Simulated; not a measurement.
# HC2: a trial structure relaxed, part 3 of 3

Aim: relax a trial structure of HC2 and see where it ends.

DFT PBE+D3(BJ), scalar-relativistic, plane waves, PAW. Earlier steps stand in the parts before.

### 6 Relaxation on the finer mesh

The end of the coarse run is made exact in the group found at a tolerance of 0.06 Å and reduced to its primitive cell.

Contents of input.yaml:

```yaml
crystal:
  lattice:
    - [0.0, 2.0040784455, 2.0040784455]
    - [2.0040784455, 0.0, 2.0040784455]
    - [2.0040784455, 2.0040784455, 0.0]
  atoms:
    - { symbol: H, position: [0.0, 0.0, 0.0] }
    - { symbol: C, position: [0.25, 0.25, 0.25] }
    - { symbol: C, position: [0.75, 0.75, 0.75] }
basis:
  ecutwfc: 420
kpoints:
  mp_grid: { grid: [20, 20, 20] }
hamiltonian:
  xc: pbe
  dispersion: d3bj
scf:
  occupations: { method: gaussian, width: 0.1 }
output:
  forces: true
  stress: true
  eigenvalues: true
relax:
  adjacent_minimum: "off"
  f_tol: 0.01
  max_steps: 80
  cell: { stress_tol: 0.05 }
```

On the command line:

```console
$ dft run input.yaml --threads 1 --pin off --max-ram 2560MiB --backend cpu --events-out ev --progress --plain --runs-dir out
```

Output:

```text
Warning: RAYON_NUM_THREADS=1 ignored (pool sized by the plan → 1); use --threads N
Engine: dft, x86_64-unknown-linux-gnu
Pseudopotentials: kind: paw
Pseudopotential: H, paw, valence charge 1, recommended cutoff 420 eV (normal), H.paw
Pseudopotential: C, paw, valence charge 4, recommended cutoff 420 eV (normal), C.paw
Functional definition: PBE
  parameter kappa = 0.804
  parameter beta = 0.06672455060314922
  exchange = pbe_x(kappa = kappa, mu = beta*pi^2/3)
  correlation = pbe_c(beta = beta)
Crystal: 3 atoms, lattice volume = 16.098 Å³
Basis set: ecut = 420 eV, 331 PW (Γ), exchange–correlation on 40×40×40 points (8 copies of the dense FFT grid, shifted against one another)
Bands: 9, of which v1, the nominal top of the filled ones, is band 5 counted from 1 (4 counted from 0)
Symmetry: 48 space group operations
Space group: Fm-3m (ITA 225), of the structure as read, at distance tolerance 2.5e-5 Å
k-points: 256 of 8000
Non-local potential: H, projectors of the file, l = 0: 2, l = 1: 1
Non-local potential: C, projectors of the file, l = 0: 2, l = 1: 2, l = 2: 1
PAW form: soft (Blöchl's): semilocal exchange-correlation on the pseudo side does not see the compensation charge
PAW one-centre angular grid: H, 110 points (default); XC on 64 Gauss nodes
PAW one-centre angular grid: C, 110 points (default); XC on 64 Gauss nodes
Initial density: superposition of atomic densities (neutral atoms: chi_scale 0, normalization atom), corrected by the library's trained network
Initial wavefunctions: pseudopotential atomic-orbital guess
Functional: x = pbe(κ = 0.804, μ = 0.2195149727645171), c = pbe(β = 0.06672455060314922)
SCF iter   1: F=—  HF=-509.763475 eV  |F-HF|=—  |Δ(HF+E_count)|=         —  Δρ=7.26e-3  dr2=4.95e-3  ethr=1.77e-3  ⟨swp⟩=4.8  Hψ=14233  notcnv=0
preconditioner: auto → none  [metal: Δε(μ)=0.030 eV  Ē_g=12.898 eV  σ=0.100 eV  W_gap=0.17  n_scr=0 (ndim 8)  ℏωp=27.8 eV  f_vac=0.000  D(μ)=0.67/eV (n_scr^D=8)]
SCF iter   2: F=—  HF=-509.764157 eV  |F-HF|=—  |Δ(HF+E_count)|=   6.81e-4  Δρ=4.25e-3  dr2=1.75e-3  ethr=5.50e-5  ⟨swp⟩=1.0  Hψ=4352  notcnv=0
SCF iter   3: F=—  HF=-509.764435 eV  |F-HF|=—  |Δ(HF+E_count)|=   2.78e-4  Δρ=4.09e-4  dr2=2.31e-5  ethr=1.95e-5  ⟨swp⟩=2.1  Hψ=3349  notcnv=0
SCF iter   4: F=—  HF=-509.764433 eV  |F-HF|=—  |Δ(HF+E_count)|=   1.66e-6  Δρ=4.67e-5  dr2=1.62e-7  ethr=2.57e-7  ⟨swp⟩=2.0  Hψ=3254  notcnv=0
iter 5 did not close the SCF: its close was put off for the readings that it lacked (scf_convergence_deferred on its scf_iter line)
SCF iter   5: F=-509.764433 eV  HF=-509.764433 eV  |F-HF|=2.61e-9  |Δ(HF+E_count)|=   1.17e-7  Δρ=7.71e-6  dr2=6.54e-9  ethr=1.80e-9  ⟨swp⟩=2.0  Hψ=3234  notcnv=0
SCF iter   6: F=-509.764433 eV  HF=-509.764433 eV  |F-HF|=1.02e-10  |Δ(HF+E_count)|=   1.20e-9  Δρ=1.13e-6  dr2=1.75e-10  ethr=7.27e-11  ⟨swp⟩=2.5  Hψ=7844  notcnv=0
WARN: dispersion: an atom stands within reach of a switch of its C6 between two reference coordination numbers of its element: through that C6 alone, e_disp changes by 0.025 eV or more while the distances to its neighbours run over a stretch of 0.05 Å that contains this geometry (sites counted from 0 in the run's list of atoms or, in a supercell that it derives, in that cell's: here a list of 3) — site 0 (H): coordination number 0.446 (about 0.29 to 0.60 with every neighbour 0.05 Å farther or nearer), switch near 0.456 between the references 0.000 (weight 0.52) and 0.912 (weight 0.48), e_disp changing by some 0.03 eV; site 1 (C): coordination number 3.305 (about 2.61 to 4.00 with every neighbour 0.05 Å farther or nearer), switch near 3.492 between the references 2.999 (weight 0.81) and 3.984 (weight 0.19), e_disp changing by some 0.06 eV; site 2 (C): coordination number 3.305 (about 2.61 to 4.00 with every neighbour 0.05 Å farther or nearer), switch near 3.492 between the references 2.999 (weight 0.81) and 3.984 (weight 0.19), e_disp changing by some 0.06 eV; some 0.14 eV in sum. This is how the published method behaves, and the energy and the forces stay consistent. Where you compare this geometry's total energy with another's, compare their components.e_disp too, and, where the geometries are yours to choose, keep both on one side of the switch, which a site's coordination number tells: a relaxation that ends in reach of it can search the other side under relax.adjacent_minimum: search, except where no move that the cell, the constraints and the symmetry allow carries the atom there
SCF 1 converged in 6 iterations: F = -509.764433 eV  dr2 = 1.75e-10
relax step   1: F+E_penalty+E_count = -509.76443347 eV  Δ(F+E_penalty+E_count) = +0.000e0 eV  max|allowed force component| = 2.159e-17 eV/Å  Δτ_max = 0.0000 Å  P = +0.756 GPa  Ω = 16.098 Å³  (6 SCF iters, dr2 threshold 1.00e-7 eV, accepted)
[... 16 lines left out ...]
relax step   2: F+E_penalty+E_count = -509.76425282 eV  Δ(F+E_penalty+E_count) = +1.807e-4 eV  max|allowed force component| = 1.018e-16 eV/Å  Δτ_max = 0.0000 Å  P = -1.382 GPa  Ω = 16.134 Å³  energy of the carried Pulay correction = -1.095e-4 eV  (6 SCF iters, dr2 threshold 3.00e-7 eV, rejected (line search))
[... 17 lines left out ...]
relax step   3: F+E_penalty+E_count = -509.76442423 eV  Δ(F+E_penalty+E_count) = +9.247e-6 eV  max|allowed force component| = 2.591e-16 eV/Å  Δτ_max = 0.0000 Å  P = -0.007 GPa  Ω = 16.111 Å³  energy of the carried Pulay correction = -3.867e-5 eV  (8 SCF iters, accepted)
[... 17 lines left out ...]
relax step   4: F+E_penalty+E_count = -509.76445909 eV  Δ(F+E_penalty+E_count) = -3.486e-5 eV  max|allowed force component| = 2.483e-16 eV/Å  Δτ_max = 0.0000 Å  P = -0.003 GPa  Ω = 16.111 Å³  stress off target by 2.72e-3 GPa  SCF on the basis re-selected at this cell (its energy is not comparable with the rows above)  (7 SCF iters)
basis re-selected at this cell: Δ(F+E_penalty+E_count) = -3.486e-5 eV, ΔP = +0.004 GPa vs the last step (what re-selecting the basis moved, of the pressure what is left beyond the Pulay correction that the steps carried, after the strain that the cell walked since its last selection, with what the two solves' SCF thresholds leave and, on support functions, any second-order correction that the steps lacked; it is no measure of the basis error at this ecutwfc). This SCF's stress stands 2.72e-3 GPa from its target on what of the cell is left free (relax.cell.stress_tol is 5.00e-2 GPa) and its largest allowed force component is 2.48e-16 eV/Å (relax.f_tol is 1.00e-2 eV/Å): within both
dispersion: the relaxed geometry stands within reach of a switch of an atom's C6, across which e_disp changes (each atom's share, over what another start of this relaxation can change, counted as every distance, since the cell relaxes too: site 0 (H), some 0.03 eV, crossed with nearer neighbours; site 1 (C), some 0.04 eV, crossed with nearer neighbours; site 2 (C), some 0.04 eV, crossed with nearer neighbours; some 0.11 eV in sum): a start on the other side of the switch can end at another minimum, lower or higher, and the walk did not compare the two: the deck asks for no search across the switch (relax.adjacent_minimum is not search) (hamiltonian.dispersion, Limitations)
SCF converged after 7 iterations
Free energy (F): -509.764459 eV
Harris-Foulkes:  -509.764459 eV  (|F-HF|=1.14e-13)
Internal energy: -509.761127 eV  (E = F + TS)
E sigma→0 (E₀):  -509.762793 eV
Entropy (-TS):   -0.003332 eV (-1.111 meV/atom)
Fermi energy:    10.327970 eV
--- Per-component energies (eV) ---
  E_band       = 25.172205
  E_kinetic    = 174.973261
  E_local      = -100.972153  (includes V_loc(G=0)·N_el)
  E_nonlocal   = 55.990340
  E_hartree    = 16.008330
  E_xc         = -102.028301
  E_vxc        = -126.892730  (∫ρ·V_xc dr)
  E_paw        = -195.789021  (= ΣΔE_a)
  E_vpaw       = -9.942460  (= ΣTr[D̂ρ^β])
  E_aug_tail   = -0.000713  (compensation charges beyond the density's cutoff)
  E_ewald      = -357.374109
  E_disp       = -0.568760  (pairwise vdW)
  E_smearing   = -0.003332  (= −TS)
  E_closure    = -0.000000  (closes the sum)
  Σ components = -509.764459   (vs F -509.764459, Δ=0.00e0)
--- Forces (eV/Å), atoms counted from 1 ---
  atom   1  H      0.00000000    -0.00000000     0.00000000
  atom   2  C      0.00000000     0.00000000     0.00000000
  atom   3  C     -0.00000000    -0.00000000    -0.00000000
  max |Σ_I F_I| component: 2.31e-17 eV/Å
--- Stress (GPa, compression-positive) ---
       -0.002723      -0.000000       0.000000
        0.000000      -0.002723      -0.000000
        0.000000      -0.000000      -0.002723
  P = ⅓ Tr σ = -0.0027 GPa (-0.027 kbar)
--- Band table (eV; the first three rows and the last of 256) ---
  k-point 0: bands = ["-9.1902", "8.9165", "8.9165", "8.9165", "11.8479", "16.1224", "16.1224", "16.1224", "16.1869"]
  k-point 1: bands = ["-9.1310", "8.5028", "8.9191", "8.9191", "12.1061", "15.4314", "15.9871", "15.9871", "16.7123"]
  k-point 2: bands = ["-8.9535", "7.5263", "8.9298", "8.9298", "12.5864", "14.7169", "15.6074", "15.6074", "17.0691"]
  k-point 255: bands = ["-0.2228", "0.0020", "0.0020", "2.6630", "12.7594", "12.7594", "16.1751", "19.2873", "19.3929"]
--- Relaxed structure (3 steps of the walk, 2 accepted, 1 SCFs on fresh bases) ---
  F+E_penalty+E_count = -509.76445909 eV   max|allowed force component| = 2.483e-16 eV/Å   (the final SCF, on the basis selected at the relaxed cell)
  cell:  # Å, volume = 16.1107 Å³
    - [1.0190744065791179e-34, 2.004601617483822, 2.004601617483822]
    - [2.004601617483822, 1.2638911097221482e-35, 2.004601617483822]
    - [2.004601617483822, 2.004601617483822, 6.359263142617738e-35]
  atoms:
    - { symbol: H, position: [-1.5933333876910023e-35, 1.4264921952626252e-35, 2.0438046072476204e-35] }
    - { symbol: C, position: [0.25, 0.25, 0.25] }
    - { symbol: C, position: [0.7500000000000001, 0.7500000000000001, 0.7500000000000001] }
```

Run time: 28 s. Hardware: 1 thread of Intel Xeon at 2.50GHz (Skylake/Cascade Lake), shared host; peak memory 0.36 GiB.

Step by step:

```
step  E - E(step 1) (eV/cell)  largest force component (eV/Å)  pressure (GPa)  volume (Å³)
   1                   0.0000                          0.0000            0.76        16.10
   2                   0.0002                          0.0000           -1.38        16.13
   3                   0.0000                          0.0000           -0.01        16.11
   4                   0.0000                          0.0000            0.00        16.11
```

Step 1 is the start. Step 4 repeats the geometry before it on a plane-wave basis chosen anew for that cell, so its energy need not be comparable with the rows above. Step 2 was tried and not accepted.

Lengths and angles in the start's conventional setting:

|  | before | after | change |
| --- | --- | --- | --- |
| a (Å) | 4.008 | 4.009 | 0.0 % |
| b (Å) | 4.008 | 4.009 | 0.0 % |
| c (Å) | 4.008 | 4.009 | 0.0 % |
| volume (Å³/atom) | 5.37 | 5.37 | +0.1 % |
| shortest distance (Å) | 1.736 | 1.736 | 0.0 % |
| space group (0.01 Å) | Fm-3m | Fm-3m | same |

The run keeps the 48 symmetry operations of the start, so it could not have lowered the symmetry.

### 7 Results

The summary covers parts 1 to 3. Changes of volume or cell count from the first structure of part 1.

| quantity | value |
| --- | --- |
| symmetry at the end (tolerance 0.05 Å) | space group Fm-3m (No. 225) |
| conventional cell | a = 4.009 Å, b = 4.009 Å, c = 4.009 Å, α = 90.00°, β = 90.00°, γ = 90.00° |
| volume | 5.37 Å³/atom |
| energy over the elements (uncorrected; H, N, O, F and Cl as molecules) | +2.76 eV/atom |
| gap on the mesh | none (metal) |

What this shows: The space group Fm-3m (No. 225) is kept, and the volume per atom shrinks by 57.7 % from the first guess. The formation energy is positive, so the separate elements lie lower. No finished test with a distortion of lower symmetry is shown, so the end may be a saddle point. Near these geometries the D3 coefficients change with coordination, as the log warns; steps in energy, slope or pressure can stem from that. Other magnetic orders were not searched.
